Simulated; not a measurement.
# NaF2: the cost of one run

Computed with an electronic-structure code (DFT PBE, scalar-relativistic, plane waves, PAW, unless a step's input says otherwise).

### Step 1. Starting point

It takes space group P-3m1 (No. 164, trigonal). Conventional cell: a = 3.449 Å, b = 3.449 Å, c = 5.346 Å, α = 90.00°, β = 90.00°, γ = 120.00°. Na (site symmetry -3m) is surrounded by 6 F at 2.40 Å. F (site symmetry 3m) has 3 Na at 2.40 Å as nearest neighbours.

Coordinates:

```xyz
3
Lattice="3.4489 0.0000 0.0000 -1.7245 2.9869 0.0000 0.0000 0.0000 5.3458" Properties=species:S:1:pos:R:3 pbc="T T T"
Na    0.0000    0.0000    0.0000
F     0.0000    1.9912    1.3365
F     1.7245    0.9956    4.0094
```

Recipe of the guess: ordered vacancies on the cation sites of nickel arsenide (P-3m1, No. 164). Lengths come from tabulated atomic sizes and are only a guess.

### Step 2. Probe: one point on a coarse mesh

input.yaml reads:

```yaml
crystal:
  lattice:
    - [3.44892086, 0.0, 0.0]
    - [-1.72446043, 2.98685308, 0.0]
    - [0.0, 0.0, 5.34582734]
  atoms:
    - { symbol: Na, position: [0.0, 0.0, 0.0] }
    - { symbol: F, position: [0.33333333, 0.66666667, 0.25] }
    - { symbol: F, position: [0.66666667, 0.33333333, 0.75] }
basis:
  ecutwfc: 420
kpoints:
  mp_grid: { grid: [6, 6, 4] }
hamiltonian:
  xc: pbe
scf:
  occupations: { method: gaussian, width: 0.1 }
  lower_state_search: "off"
output:
  forces: true
  stress: true
  eigenvalues: true
```

Launch:

```console
> dft run input.yaml --threads 1 --pin off --max-ram 2048MiB --backend cpu --events-out ev --progress --plain --runs-dir out
```

What time and memory should one allow on 1 thread of Arm Neoverse N1, shared host?

About 1.8 s, with a peak of 0.28 GiB.
